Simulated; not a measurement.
# InGeC2: a trial structure relaxed, part 3 of 3

Aim: relax InGeC2 from this start, layered alpha-NaFeO2 type (R-3m, No. 166), and see where it ends.

DFT PBE, scalar-relativistic, plane waves, PAW.

## (4) Full relaxation


input.yaml

```yaml
crystal:
  lattice:
    - [1.6039490809, 0.9260404336, 5.4721435775]
    - [-1.6039490809, 0.9260404336, 5.4721435775]
    - [0.0, -1.8520808673, 5.4721435775]
  atoms:
    - { symbol: In, position: [0.0, 0.0, 0.0] }
    - { symbol: Ge, position: [0.5, 0.5, 0.5] }
    - { symbol: C, position: [0.238047401, 0.238047401, 0.238047401] }
    - { symbol: C, position: [0.761952599, 0.761952599, 0.761952599] }
basis:
  ecutwfc: 420
kpoints:
  mp_grid: { grid: [18, 18, 18] }
hamiltonian:
  xc: pbe
scf:
  occupations: { method: gaussian, width: 0.1 }
output:
  forces: true
  stress: true
  eigenvalues: true
relax:
  adjacent_minimum: "off"
  f_tol: 0.01
  max_steps: 80
  cell: { stress_tol: 0.05 }
```

The run is started by

```sh
$ dft run input.yaml --threads 1 --pin off --max-ram 2560MiB --backend cpu --events-out ev --progress --plain --runs-dir out
```

Output:

```text
Warning: RAYON_NUM_THREADS=1 ignored (pool sized by the plan → 1); use --threads N
basis.fft_grid_basis auto: the FFT boxes are laid along the combinations [[1, 0, -1], [0, 1, -1], [0, 0, 1]] of the cell's own vectors, 3.208, 3.208 and 5.777 Å long. The dense box has 24×24×40 points. Along the cell's own vectors, as sized, it would have 40×40×40, 2.78 times as many. Of the 12 symmetry operations that the crystal satisfies within crystal.symmetry.tolerance (time reversal apart; of a slab, those that keep its plane) the dense box along the cell's own vectors carries 12, and the one as laid loses 8 of those. basis.fft_grid_basis: typed keeps the cell's own vectors: state it where this run's energies or levels are differenced outside the engine with another run's, or held beside a run that keeps those vectors.
Engine: dft, aarch64-unknown-linux-gnu
Pseudopotentials: kind: paw
Pseudopotential: In, paw, valence charge 13, recommended cutoff 420 eV (normal), In.paw
Pseudopotential: Ge, paw, valence charge 14, recommended cutoff 420 eV (normal), Ge.paw
Pseudopotential: C, paw, valence charge 4, recommended cutoff 420 eV (normal), C.paw
Functional definition: PBE
  parameter kappa = 0.804
  parameter beta = 0.06672455060314922
  exchange = pbe_x(kappa = kappa, mu = beta*pi^2/3)
  correlation = pbe_c(beta = beta)
Crystal: 4 atoms, lattice volume = 48.767 Å³
Basis set: ecut = 420 eV, 967 PW (Γ), FFT grids on a1−a3, a2−a3, a3, exchange–correlation on 48×48×80 points (8 copies of the dense FFT grid, shifted against one another)
Bands: 22, of which v1, the nominal top of the filled ones, is band 18 counted from 1 (17 counted from 0)
Symmetry: 12 space group operations
Space group: R-3m (ITA 166), of the structure as read, at distance tolerance 3.7e-5 Å
k-points: 580 of 5832
Non-local potential: In, projectors of the file, l = 0: 2, l = 1: 2, l = 2: 2, l = 3: 2
Non-local potential: Ge, projectors of the file, l = 0: 2, l = 1: 2, l = 2: 3, l = 3: 1
Non-local potential: C, projectors of the file, l = 0: 2, l = 1: 2, l = 2: 1
PAW form: soft (Blöchl's): semilocal exchange-correlation on the pseudo side does not see the compensation charge
PAW one-centre angular grid: In, 590 points (default); XC on 64 Gauss nodes
PAW one-centre angular grid: Ge, 590 points (default); XC on 64 Gauss nodes
PAW one-centre angular grid: C, 110 points (default); XC on 64 Gauss nodes
Initial density: superposition of atomic densities (neutral atoms: chi_scale 0, normalization atom), corrected by the library's trained network
Initial wavefunctions: pseudopotential atomic-orbital guess
Functional: x = pbe(κ = 0.804, μ = 0.2195149727645171), c = pbe(β = 0.06672455060314922)
SCF iter   1: F=—  HF=-10389.152826 eV  |F-HF|=—  |Δ(HF+E_count)|=         —  Δρ=4.87e-3  dr2=1.58e-2  ethr=1.77e-3  ⟨swp⟩=5.3  Hψ=56798  notcnv=0
preconditioner: auto → Kerker (q_TF=auto, 2.582 Å⁻¹)  [metal: Δε(μ)=0.005 eV  Ē_g=17.817 eV  σ=0.100 eV  W_gap=0.03  n_scr=16 (ndim 8)  ℏωp=31.5 eV  f_vac=0.000  D(μ)=1.74/eV (n_scr^D=16)]
SCF iter   2: F=—  HF=-10389.148977 eV  |F-HF|=—  |Δ(HF+E_count)|=   3.85e-3  Δρ=2.59e-3  dr2=4.63e-3  ethr=4.53e-5  ⟨swp⟩=1.0  Hψ=17453  notcnv=0
SCF iter   3: F=—  HF=-10389.148157 eV  |F-HF|=—  |Δ(HF+E_count)|=   8.20e-4  Δρ=7.27e-4  dr2=2.69e-4  ethr=1.32e-5  ⟨swp⟩=2.0  Hψ=22451  notcnv=0
SCF iter   4: F=—  HF=-10389.147997 eV  |F-HF|=—  |Δ(HF+E_count)|=   1.60e-4  Δρ=3.23e-4  dr2=6.73e-5  ethr=7.68e-7  ⟨swp⟩=2.0  Hψ=22649  notcnv=0
SCF iter   5: F=—  HF=-10389.147998 eV  |F-HF|=—  |Δ(HF+E_count)|=   9.91e-7  Δρ=9.71e-5  dr2=6.41e-6  ethr=1.92e-7  ⟨swp⟩=3.0  Hψ=21285  notcnv=0
SCF iter   6: F=—  HF=-10389.147997 eV  |F-HF|=—  |Δ(HF+E_count)|=   1.28e-6  Δρ=4.01e-5  dr2=1.05e-6  ethr=1.83e-8  ⟨swp⟩=2.1  Hψ=18490  notcnv=0
SCF iter   7: F=—  HF=-10389.147997 eV  |F-HF|=—  |Δ(HF+E_count)|=   2.12e-7  Δρ=1.70e-5  dr2=8.90e-8  ethr=2.86e-10  ⟨swp⟩=3.4  Hψ=53023  notcnv=0
SCF iter   8: F=-10389.147997 eV  HF=-10389.147997 eV  |F-HF|=6.76e-9  |Δ(HF+E_count)|=   5.70e-8  Δρ=4.03e-6  dr2=6.13e-9  ethr=2.54e-10  ⟨swp⟩=4.0  Hψ=40227  notcnv=0
SCF 1 converged in 8 iterations: F = -10389.147997 eV  dr2 = 6.13e-9
relax step   1: F+E_penalty+E_count = -10389.14799681 eV  Δ(F+E_penalty+E_count) = +0.000e0 eV  max|allowed force component| = 7.656e-3 eV/Å  Δτ_max = 0.0000 Å  P = +0.132 GPa  Ω = 48.767 Å³  (8 SCF iters, dr2 threshold 1.00e-7 eV, accepted)
Crystal: 4 atoms, lattice volume = 48.796 Å³
Basis set: ecut = 420 eV, 971 PW (Γ), FFT grids on a1−a3, a2−a3, a3, exchange–correlation on 48×48×80 points (8 copies of the dense FFT grid, shifted against one another)
Initial density: handed on by an earlier stage of this run
Initial wavefunctions: those handed on with the density
iter 1 solved again at ethr=2.65e-6 eV; its pass at ethr=3.10e-3 eV (dr2=9.28e-4 eV) is discarded
SCF iter   1: F=—  HF=-10389.149670 eV  |F-HF|=—  |Δ(HF+E_count)|=         —  Δρ=1.96e-3  dr2=9.06e-4  ethr=2.65e-6  ⟨swp⟩=2.0  Hψ=78768  notcnv=0
preconditioner: auto → Kerker (q_TF=auto, 2.581 Å⁻¹)  [metal: Δε(μ)=0.000 eV  Ē_g=17.781 eV  σ=0.100 eV  W_gap=0.00  n_scr=16 (ndim 8)  ℏωp=31.4 eV  f_vac=0.000  D(μ)=1.73/eV (n_scr^D=16)]
SCF iter   2: F=—  HF=-10389.149674 eV  |F-HF|=—  |Δ(HF+E_count)|=   4.56e-6  Δρ=1.16e-3  dr2=3.51e-4  ethr=2.59e-6  ⟨swp⟩=1.0  Hψ=12760  notcnv=0
SCF iter   3: F=—  HF=-10389.149685 eV  |F-HF|=—  |Δ(HF+E_count)|=   1.11e-5  Δρ=1.12e-4  dr2=7.33e-6  ethr=1.00e-6  ⟨swp⟩=1.4  Hψ=13137  notcnv=0
SCF iter   4: F=—  HF=-10389.149686 eV  |F-HF|=—  |Δ(HF+E_count)|=   3.13e-7  Δρ=4.04e-5  dr2=6.54e-7  ethr=2.09e-8  ⟨swp⟩=2.0  Hψ=22871  notcnv=0
iter 5 did not close the SCF: its close was put off for the readings that it lacked (scf_convergence_deferred on its scf_iter line)
SCF iter   5: F=-10389.149685 eV  HF=-10389.149685 eV  |F-HF|=1.47e-8  |Δ(HF+E_count)|=   8.16e-7  Δρ=1.23e-5  dr2=5.97e-8  ethr=1.87e-9  ⟨swp⟩=2.0  Hψ=22823  notcnv=0
SCF iter   6: F=-10389.149685 eV  HF=-10389.149685 eV  |F-HF|=1.43e-9  |Δ(HF+E_count)|=   9.83e-9  Δρ=4.10e-6  dr2=6.44e-9  ethr=1.71e-10  ⟨swp⟩=1.5  Hψ=38690  notcnv=0
SCF 2 converged in 6 iterations: F = -10389.149685 eV  dr2 = 6.44e-9
relax step   2: F+E_penalty+E_count = -10389.14968497 eV  Δ(F+E_penalty+E_count) = -1.688e-3 eV  max|allowed force component| = 8.014e-2 eV/Å  Δτ_max = 0.0029 Å  P = +0.071 GPa  Ω = 48.796 Å³  energy of the carried Pulay correction = +8.299e-6 eV  (6 SCF iters, dr2 threshold 4.00e-7 eV, accepted)
Crystal: 4 atoms, lattice volume = 48.792 Å³
iter 1 solved again at ethr=7.41e-7 eV; its pass at ethr=3.10e-3 eV (dr2=2.59e-4 eV) is discarded
SCF iter   1: F=—  HF=-10389.152101 eV  |F-HF|=—  |Δ(HF+E_count)|=         —  Δρ=8.79e-4  dr2=2.51e-4  ethr=7.41e-7  ⟨swp⟩=2.1  Hψ=71499  notcnv=0
preconditioner: auto → Kerker (q_TF=auto, 2.581 Å⁻¹)  [metal: Δε(μ)=0.004 eV  Ē_g=17.780 eV  σ=0.100 eV  W_gap=0.02  n_scr=16 (ndim 8)  ℏωp=31.4 eV  f_vac=0.000  D(μ)=1.74/eV (n_scr^D=16)]
SCF iter   2: F=—  HF=-10389.152088 eV  |F-HF|=—  |Δ(HF+E_count)|=   1.26e-5  Δρ=5.22e-4  dr2=1.01e-4  ethr=7.18e-7  ⟨swp⟩=1.0  Hψ=12760  notcnv=0
SCF iter   3: F=—  HF=-10389.152081 eV  |F-HF|=—  |Δ(HF+E_count)|=   7.12e-6  Δρ=6.11e-5  dr2=2.68e-6  ethr=2.88e-7  ⟨swp⟩=2.0  Hψ=14554  notcnv=0
SCF iter   4: F=—  HF=-10389.152081 eV  |F-HF|=—  |Δ(HF+E_count)|=   3.24e-7  Δρ=2.61e-5  dr2=4.19e-7  ethr=7.67e-9  ⟨swp⟩=2.0  Hψ=22768  notcnv=0
iter 5 did not close the SCF: its close was put off for the readings that it lacked (scf_convergence_deferred on its scf_iter line)
SCF iter   5: F=-10389.152080 eV  HF=-10389.152080 eV  |F-HF|=2.05e-8  |Δ(HF+E_count)|=   2.80e-7  Δρ=7.19e-6  dr2=3.89e-8  ethr=1.20e-9  ⟨swp⟩=2.0  Hψ=22786  notcnv=0
SCF iter   6: F=-10389.152080 eV  HF=-10389.152080 eV  |F-HF|=1.01e-9  |Δ(HF+E_count)|=  9.26e-10  Δρ=2.37e-6  dr2=3.05e-9  ethr=1.11e-10  ⟨swp⟩=2.0  Hψ=35571  notcnv=0
SCF 3 converged in 6 iterations: F = -10389.152080 eV  dr2 = 3.05e-9
relax step   3: F+E_penalty+E_count = -10389.15208049 eV  Δ(F+E_penalty+E_count) = -2.396e-3 eV  max|allowed force component| = 1.883e-2 eV/Å  Δτ_max = 0.0033 Å  P = +0.045 GPa  Ω = 48.792 Å³  energy of the carried Pulay correction = -7.838e-6 eV  (6 SCF iters, dr2 threshold 4.00e-7 eV, accepted)
Crystal: 4 atoms, lattice volume = 48.797 Å³
iter 1 solved again at ethr=7.01e-8 eV; its pass at ethr=3.10e-3 eV (dr2=2.45e-5 eV) is discarded
SCF iter   1: F=—  HF=-10389.152113 eV  |F-HF|=—  |Δ(HF+E_count)|=         —  Δρ=1.86e-4  dr2=2.51e-5  ethr=7.01e-8  ⟨swp⟩=2.1  Hψ=63725  notcnv=0
preconditioner: auto → Kerker (q_TF=auto, 2.581 Å⁻¹)  [metal: Δε(μ)=0.003 eV  Ē_g=17.783 eV  σ=0.100 eV  W_gap=0.02  n_scr=16 (ndim 8)  ℏωp=31.4 eV  f_vac=0.000  D(μ)=1.75/eV (n_scr^D=16)]
SCF iter   2: F=—  HF=-10389.152112 eV  |F-HF|=—  |Δ(HF+E_count)|=   1.51e-6  Δρ=1.00e-4  dr2=9.74e-6  ethr=7.01e-8  ⟨swp⟩=1.0  Hψ=12760  notcnv=0
SCF iter   3: F=—  HF=-10389.152109 eV  |F-HF|=—  |Δ(HF+E_count)|=   2.89e-6  Δρ=1.81e-5  dr2=5.13e-7  ethr=2.78e-8  ⟨swp⟩=2.0  Hψ=15226  notcnv=0
SCF iter   4: F=—  HF=-10389.152109 eV  |F-HF|=—  |Δ(HF+E_count)|=   9.69e-8  Δρ=9.43e-6  dr2=5.11e-8  ethr=1.47e-9  ⟨swp⟩=2.0  Hψ=22886  notcnv=0
iter 5 did not close the SCF: its close was put off for the readings that it lacked (scf_convergence_deferred on its scf_iter line)
SCF iter   5: F=-10389.152108 eV  HF=-10389.152109 eV  |F-HF|=4.49e-10  |Δ(HF+E_count)|=   5.01e-8  Δρ=3.46e-6  dr2=5.45e-9  ethr=1.46e-10  ⟨swp⟩=2.0  Hψ=22838  notcnv=0
SCF iter   6: F=-10389.152109 eV  HF=-10389.152109 eV  |F-HF|=2.69e-10  |Δ(HF+E_count)|=  7.22e-10  Δρ=1.08e-6  dr2=7.16e-10  ethr=1.56e-11  ⟨swp⟩=2.0  Hψ=37843  notcnv=0
SCF 4 converged in 6 iterations: F = -10389.152109 eV  dr2 = 7.16e-10
relax step   4: F+E_penalty+E_count = -10389.15210850 eV  Δ(F+E_penalty+E_count) = -2.801e-5 eV  max|allowed force component| = 3.223e-3 eV/Å  Δτ_max = 0.0020 Å  P = +0.010 GPa  Ω = 48.797 Å³  energy of the carried Pulay correction = -1.513e-5 eV  (6 SCF iters, dr2 threshold 2.22e-8 eV, accepted)
Initial wavefunctions: pseudopotential atomic-orbital guess (no wavefunctions were taken with the density)
iter 1 solved again at ethr=8.47e-8 eV; its pass at ethr=3.10e-3 eV (dr2=2.96e-5 eV) is discarded
SCF iter   1: F=—  HF=-10389.151885 eV  |F-HF|=—  |Δ(HF+E_count)|=         —  Δρ=3.62e-4  dr2=1.38e-6  ethr=8.47e-8  ⟨swp⟩=2.9  Hψ=85013  notcnv=0
preconditioner: auto → Kerker (q_TF=auto, 2.581 Å⁻¹)  [metal: Δε(μ)=0.003 eV  Ē_g=17.783 eV  σ=0.100 eV  W_gap=0.02  n_scr=16 (ndim 8)  ℏωp=31.4 eV  f_vac=0.000  D(μ)=1.74/eV (n_scr^D=16)]
SCF iter   2: F=—  HF=-10389.152111 eV  |F-HF|=—  |Δ(HF+E_count)|=   2.25e-4  Δρ=1.84e-4  dr2=3.58e-7  ethr=3.95e-9  ⟨swp⟩=1.0  Hψ=12760  notcnv=0
SCF iter   3: F=—  HF=-10389.152188 eV  |F-HF|=—  |Δ(HF+E_count)|=   7.77e-5  Δρ=1.73e-6  dr2=7.84e-10  ethr=1.02e-9  ⟨swp⟩=1.0  Hψ=12760  notcnv=0
SCF iter   4: F=—  HF=-10389.152188 eV  |F-HF|=—  |Δ(HF+E_count)|=  2.62e-10  Δρ=7.51e-7  dr2=1.60e-10  ethr=2.24e-12  ⟨swp⟩=2.0  Hψ=22896  notcnv=0
SCF iter   5: F=—  HF=-10389.152188 eV  |F-HF|=—  |Δ(HF+E_count)|=  1.31e-10  Δρ=3.06e-7  dr2=6.32e-11  ethr=1.00e-12  ⟨swp⟩=2.0  Hψ=18893  notcnv=0
SCF iter   6: F=-10389.152188 eV  HF=-10389.152188 eV  |F-HF|=7.28e-12  |Δ(HF+E_count)|=  2.55e-11  Δρ=8.81e-8  dr2=8.58e-12  ethr=1.00e-12  ⟨swp⟩=4.0  Hψ=39849  notcnv=0
SCF 5 converged in 6 iterations: F = -10389.152188 eV  dr2 = 8.58e-12
relax step   5: F+E_penalty+E_count = -10389.15218835 eV  Δ(F+E_penalty+E_count) = -7.985e-5 eV  max|allowed force component| = 3.261e-3 eV/Å  Δτ_max = 0.0000 Å  P = +0.012 GPa  Ω = 48.797 Å³  stress off target by 2.60e-2 GPa  SCF on the basis re-selected at this cell (its energy is not comparable with the rows above)  (6 SCF iters)
basis re-selected at this cell: Δ(F+E_penalty+E_count) = -7.985e-5 eV, ΔP = +0.002 GPa vs the last step (what re-selecting the basis moved, of the pressure what is left beyond the Pulay correction that the steps carried, after the strain that the cell walked since its last selection, with what the two solves' SCF thresholds leave and, on support functions, any second-order correction that the steps lacked; it is no measure of the basis error at this ecutwfc). This SCF's stress stands 2.60e-2 GPa from its target on what of the cell is left free (relax.cell.stress_tol is 5.00e-2 GPa) and its largest allowed force component is 3.26e-3 eV/Å (relax.f_tol is 1.00e-2 eV/Å): within both
SCF converged after 6 iterations
Free energy (F): -10389.152188 eV
Harris-Foulkes:  -10389.152188 eV  (|F-HF|=7.28e-12)
Internal energy: -10389.143464 eV  (E = F + TS)
E sigma→0 (E₀):  -10389.147826 eV
Entropy (-TS):   -0.008725 eV (-2.181 meV/atom)
Fermi energy:    12.767779 eV
--- Per-component energies (eV) ---
  E_band       = -25.277469
  E_kinetic    = 525.892081
  E_local      = -3121.286304  (includes V_loc(G=0)·N_el)
  E_nonlocal   = 843.707945
  E_hartree    = 1321.119145
  E_xc         = -385.185808
  E_vxc        = -281.176800  (∫ρ·V_xc dr)
  E_paw        = -6376.197053  (= ΣΔE_a)
  E_vpaw       = -634.653030  (= ΣTr[D̂ρ^β])
  E_aug_tail   = 0.000357  (compensation charges beyond the density's cutoff)
  E_ewald      = -3197.193827
  E_smearing   = -0.008725  (= −TS)
  E_closure    = 0.000000  (closes the sum)
  Σ components = -10389.152188   (vs F -10389.152188, Δ=0.00e0)
--- Forces (eV/Å), atoms counted from 1 ---
  atom   1  In    -0.00000000    -0.00000000    -0.00000000
  atom   2  Ge    -0.00000000     0.00000000     0.00000000
  atom   3  C      0.00000000     0.00000000    -0.00326105
  atom   4  C     -0.00000000    -0.00000000     0.00326105
  max |Σ_I F_I| component: 1.85e-17 eV/Å
--- Stress (GPa, compression-positive) ---
        0.026018      -0.000000       0.000000
       -0.000000       0.026018       0.000000
        0.000000       0.000000      -0.015950
  P = ⅓ Tr σ = 0.0120 GPa (0.120 kbar)
--- Band table (eV; the first three rows and the last of 580) ---
  k-point 0: bands = ["-11.7126", "-11.7126", "-11.7098", "-11.6778", "-11.6778", "-2.3681", "-1.6292", "-1.6292", "-1.6218", "-1.3697", "-1.3697", "1.7863", "4.3337", "12.6548", "12.6548", "12.7484", "13.1255", "13.1255", "15.1249", "16.9141", "18.7399", "18.7399"]
  k-point 1: bands = ["-11.7136", "-11.7114", "-11.7087", "-11.6786", "-11.6777", "-2.3189", "-1.6397", "-1.6174", "-1.6039", "-1.3898", "-1.3722", "1.8439", "4.3970", "12.2078", "12.5180", "12.6381", "12.9430", "13.1335", "15.4465", "17.1668", "18.0396", "18.8843"]
  k-point 2: bands = ["-11.7167", "-11.7080", "-11.7055", "-11.6808", "-11.6773", "-2.1782", "-1.6730", "-1.5835", "-1.5446", "-1.4408", "-1.3790", "2.0074", "4.5884", "11.2388", "12.0417", "12.2078", "12.8182", "13.0900", "16.1021", "17.0385", "18.0202", "19.2844"]
  k-point 579: bands = ["-11.7126", "-11.7126", "-11.7094", "-11.6777", "-11.6777", "-1.7987", "-1.6660", "-1.6297", "-1.6297", "-1.3696", "-1.3696", "0.0002", "8.1194", "8.7782", "12.8118", "12.8118", "12.8466", "12.8466", "16.7312", "17.5148", "19.0637", "19.7255"]
--- Relaxed structure (4 steps of the walk, 4 accepted, 1 SCFs on fresh bases) ---
  F+E_penalty+E_count = -10389.15218835 eV   max|allowed force component| = 3.261e-3 eV/Å   (the final SCF, on the basis selected at the relaxed cell)
  cell:  # Å, volume = 48.7970 Å³
    - [1.6128524253256193, 0.9311807819083938, 5.41518217143801]
    - [-1.6128524253256193, 0.9311807819083938, 5.41518217143801]
    - [-1.5443737897700194e-33, -1.8623615638662685, 5.415182171429502]
  atoms:
    - { symbol: In, position: [-7.097998224587529e-32, -7.099248997675542e-32, 1.4198420394441489e-31] }
    - { symbol: Ge, position: [0.5, 0.5, 0.4999999999999999] }
    - { symbol: C, position: [0.23819798976941506, 0.23819798976941506, 0.23819798976941503] }
    - { symbol: C, position: [0.761802010230585, 0.761802010230585, 0.761802010230585] }
```

Wall time 3.1 min (1 thread of Arm Neoverse V1, shared host); peak memory 0.77 GiB.

Relaxation path:

| step | energy from step 1 (eV/cell) | largest force component (eV/Å) | pressure (GPa) | volume (Å³) |
| --- | --- | --- | --- | --- |
| 1 | 0.0000 | 0.0077 | 0.13 | 48.77 |
| 2 | -0.0017 | 0.0801 | 0.07 | 48.80 |
| 3 | -0.0041 | 0.0188 | 0.05 | 48.79 |
| 4 | -0.0041 | 0.0032 | 0.01 | 48.80 |
| 5 | -0.0042 | 0.0033 | 0.01 | 48.80 |

Step 1 is the start. Step 5 repeats the geometry before it on a plane-wave basis chosen anew for that cell, so its energy need not be comparable with the rows above.

Lengths and angles in the start's conventional setting:

|  | before | after | change |
| --- | --- | --- | --- |
| a (Å) | 3.208 | 3.226 | +0.6 % |
| b (Å) | 3.208 | 3.226 | +0.6 % |
| c (Å) | 16.416 | 16.246 | -1.0 % |
| volume (Å³/atom) | 12.19 | 12.20 | +0.1 % |
| shortest distance (Å) | 2.192 | 2.195 | +0.2 % |
| space group (0.01 Å) | R-3m | R-3m | same |

Forces and stress were held to the start's 12 operations: a distortion of lower symmetry was not tested.

## (5) Results

What follows sums up all 3 parts. Changes of volume or cell count from the first structure of part 1.

Formation energies count from the elements, computed with the same settings in runs not shown here.

```
                          quantity                                                                        value
               cell (conventional)  a = 3.226 Å, b = 3.226 Å, c = 16.246 Å, α = 90.00°, β = 90.00°, γ = 120.00°
                       space group                                                               R-3m (No. 166)
                            volume                                                                12.20 Å³/atom
                   gap on the mesh                                                                 none (metal)
formation energy from the elements                                                               +1.392 eV/atom
```

The space group stayed R-3m, and from the first guess the volume went from 14.00 to 12.20 Å³/atom. The formation energy of +1.39 eV/atom is positive, so the elements lie lower than this structure; another structure of the compound can lie lower.
